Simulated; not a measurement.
# BeNi3C: one candidate structure, part 2 of 2

Where does BeNi3C go from the start given, cubic perovskite type (Pm-3m, No. 221)?

DFT PBE, scalar-relativistic, plane waves, PAW. Earlier steps stand in the parts before.

### 4 Relaxing cell and atoms

input.yaml reads:

```yaml
crystal:
  lattice:
    - [3.6952396269, 0.0, 0.0]
    - [0.0, 3.6952396269, 0.0]
    - [0.0, 0.0, 3.6952396269]
  atoms:
    - { symbol: Be, position: [0.0, 0.0, 0.0] }
    - { symbol: Ni, position: [0.0, 0.5, 0.5] }
    - { symbol: Ni, position: [0.5, 0.0, 0.5] }
    - { symbol: Ni, position: [0.5, 0.5, 0.0] }
    - { symbol: C, position: [0.5, 0.5, 0.5] }
basis:
  ecutwfc: 420
kpoints:
  mp_grid: { grid: [10, 10, 10] }
hamiltonian:
  xc: pbe
scf:
  occupations: { method: gaussian, width: 0.1 }
output:
  forces: true
  stress: true
  eigenvalues: true
relax:
  adjacent_minimum: "off"
  f_tol: 0.01
  max_steps: 80
  cell: { stress_tol: 0.05 }
```

Launch:

```console
> dft run input.yaml --threads 1 --pin off --max-ram 2560MiB --backend cpu --events-out ev --progress --plain --runs-dir out
```

The log of the run, cut to the lines that bear on the results:

```text
Warning: RAYON_NUM_THREADS=1 ignored (pool sized by the plan → 1); use --threads N
[...]
Pseudopotentials: kind: paw
Pseudopotential: Be, paw, valence charge 2, recommended cutoff 420 eV (normal), Be.paw
Pseudopotential: Ni, paw, valence charge 18, recommended cutoff 420 eV (normal), Ni.paw
Pseudopotential: C, paw, valence charge 4, recommended cutoff 420 eV (normal), C.paw
Functional definition: PBE
[...]
Crystal: 5 atoms, lattice volume = 50.458 Å³
Basis set: ecut = 420 eV, 1021 PW (Γ), exchange–correlation on 50×50×50 points (8 copies of the dense FFT grid, shifted against one another)
Bands: 36, of which v1, the nominal top of the filled ones, is band 30 counted from 1 (29 counted from 0)
Symmetry: 48 space group operations
Space group: Pm-3m (ITA 221), of the structure as read, at distance tolerance 3.7e-5 Å
k-points: 56 of 1000
[...]
  atom   5  C      0.00000000     0.00000000     0.00000000
[...]
--- Stress (GPa, compression-positive) ---
        0.027937       0.000000       0.000000
        0.000000       0.027937       0.000000
        0.000000       0.000000       0.027937
  P = ⅓ Tr σ = 0.0279 GPa (0.279 kbar)
--- Band table (eV; the first three rows and the last of 56) ---
[...]
--- Relaxed structure (1 steps of the walk, 1 accepted, 1 SCFs on fresh bases) ---
  F+E_penalty+E_count = -17862.65685456 eV   max|allowed force component| = 2.643e-28 eV/Å   (the final SCF, on the basis selected at the relaxed cell)
  cell:  # Å, volume = 50.4577 Å³
    - [3.6952396269, 0.0, 0.0]
    - [0.0, 3.6952396269, 0.0]
    - [0.0, 0.0, 3.6952396269]
  atoms:
    - { symbol: Be, position: [0.0, 0.0, 0.0] }
    - { symbol: Ni, position: [0.0, 0.49999999999999994, 0.49999999999999994] }
    - { symbol: Ni, position: [0.49999999999999994, 0.0, 0.49999999999999994] }
    - { symbol: Ni, position: [0.49999999999999994, 0.49999999999999994, 0.0] }
    - { symbol: C, position: [0.49999999999999994, 0.49999999999999994, 0.49999999999999994] }
```

Run time: 15 s. Hardware: 1 thread of Arm Neoverse V2, shared host; peak memory 0.37 GiB.

Step by step:

```csv
step,E - E(step 1) (eV/cell),largest force component (eV/Å),pressure (GPa),volume (Å³)
1,0.0000,0.0000,0.03,50.46
2,0.0000,0.0000,0.03,50.46
```

Step 1 is the start. Step 2 repeats the geometry before it on a plane-wave basis chosen anew for that cell, so its energy need not be comparable with the rows above.

|  | before | after | change |
| --- | --- | --- | --- |
| a (Å) | 3.695 | 3.695 | 0.0 % |
| b (Å) | 3.695 | 3.695 | 0.0 % |
| c (Å) | 3.695 | 3.695 | 0.0 % |
| volume (Å³/atom) | 10.09 | 10.09 | 0.0 % |
| shortest distance (Å) | 1.848 | 1.848 | 0.0 % |
| space group (0.01 Å) | Pm-3m | Pm-3m | same |

Forces and stress were held to the start's 48 operations: a distortion of lower symmetry was not tested.

### 5 Changing settings: ecutwfc 350 eV, occupations.method tetrahedron_uncorrected, spin_polarized true, width left out

input.yaml, as its differences from that of step 4:

```diff
@@ -12,3 +12,3 @@
 basis:
-  ecutwfc: 420
+  ecutwfc: "350 eV"
 kpoints:
@@ -18,11 +18,8 @@
 scf:
-  occupations: { method: gaussian, width: 0.1 }
+  occupations: { method: tetrahedron_uncorrected }
 output:
   forces: true
+  eigenvalues: true
   stress: true
-  eigenvalues: true
-relax:
-  adjacent_minimum: "off"
-  f_tol: 0.01
-  max_steps: 80
-  cell: { stress_tol: 0.05 }
+magnetization:
+  spin_polarized: true
```

Launch:

```console
> dft run input.yaml --threads 1 --pin off --max-ram 2560MiB --backend cpu --events-out ev --progress --plain --runs-dir out
```

The log of the run, cut to the lines that bear on the results:

```text
Warning: basis.ecutwfc = 350 eV is below the records' recommended 420 eV, and the density's cutoff is lower with it unless basis.ecutrho_ratio is high enough to keep the records' density cutoff: compare with a run at a higher cutoff
Warning: RAYON_NUM_THREADS=1 ignored (pool sized by the plan → 1); use --threads N
band count auto-derived: 38 (N_el = 60.0; filled up to band 30; 36 by the electrons, moments and atoms)
[...]
[... 5 set-up lines as earlier in the session ...]
[...]
Crystal: 5 atoms, lattice volume = 50.458 Å³
Basis set: ecut = 350 eV, 739 PW (Γ), exchange–correlation on 48×48×48 points (8 copies of the dense FFT grid, shifted against one another)
[...]
Magnetization: 0.0000 μB (30.0000 up, 30.0000 down)
Absolute magnetization: 0.0000 μB (∫|ρ↑−ρ↓|)
Spin contamination: 0.0000 ħ² per cell (⟨S²⟩ above its minimum at these occupations)
Per-site moments (μB) at R_I (Å): [(0.0, 1.0778332117947231), (0.0, 0.762143173048125), (0.0, 0.762143173048125), (0.0, 0.762143173048125), (0.0, 0.762143173048125)]
Free energy (F): -17862.528831 eV
[...]
E sigma→0 (E₀):  -17862.528831 eV
Entropy (-TS):   -0.000779 eV (-0.156 meV/atom)
Fermi energy:    14.357092 eV
[...]
--- Forces (eV/Å), atoms counted from 1 ---
  atom   1  Be    -0.00000000    -0.00000000    -0.00000000
  atom   2  Ni     0.00000000    -0.00000000     0.00000000
  atom   3  Ni     0.00000000    -0.00000000     0.00000000
  atom   4  Ni     0.00000000    -0.00000000     0.00000000
  atom   5  C      0.00000000    -0.00000000    -0.00000000
[...]
--- Stress (GPa, compression-positive) ---
        0.045126      -0.000000       0.000000
        0.000000       0.045126       0.000000
        0.000000       0.000000       0.045126
  P = ⅓ Tr σ = 0.0451 GPa (0.451 kbar)
--- Band table (eV; the first three rows and the last of 112) ---
[...]
```

It took 13 s on 1 thread of Arm Neoverse V2, shared host; peak memory 0.42 GiB.

| run | ending | energy change | pressure (GPa) | gap (eV) | force (eV/Å) | cycles | time |
| --- | --- | --- | --- | --- | --- | --- | --- |
| step 4 | converged | 0 | 0.0 | 0.00 | 0.00 | - | 15 s |
| variant | converged | +23.4 meV/atom (σ→0) | 0.0 | 0.00 | 0.00 | 16 | 13 s |

Changing the cutoff, smearing and spin polarisation moves the energy by +23.4 meV/atom (σ→0 values). The moments died out, so spin adds nothing to this shift. The log warns that the cutoff is under what these potentials recommend, so the shift holds truncation error.

### 6 Results

What follows sums up all 2 parts. Changes of volume or cell count from the first structure of part 1.

Formation energies count from the elements, computed with the same settings in runs not shown here.

| quantity | value |
| --- | --- |
| cell | a = 3.695 Å, b = 3.695 Å, c = 3.695 Å, α = 90.00°, β = 90.00°, γ = 90.00° |
| space group | Pm-3m (No. 221) |
| volume | 10.09 Å³/atom |
| gap on the mesh | none (metal) |
| formation energy from the elements | +0.045 eV/atom |

What this shows: The space group stayed Pm-3m, and from the first guess the volume went from 8.40 to 10.09 Å³/atom. The formation energy of +0.05 eV/atom is positive, so the elements lie lower than this structure; another structure of the compound can lie lower. A spin-polarised run here lost its starting moments, which speaks against magnetism, though one start doesn't rule it out.
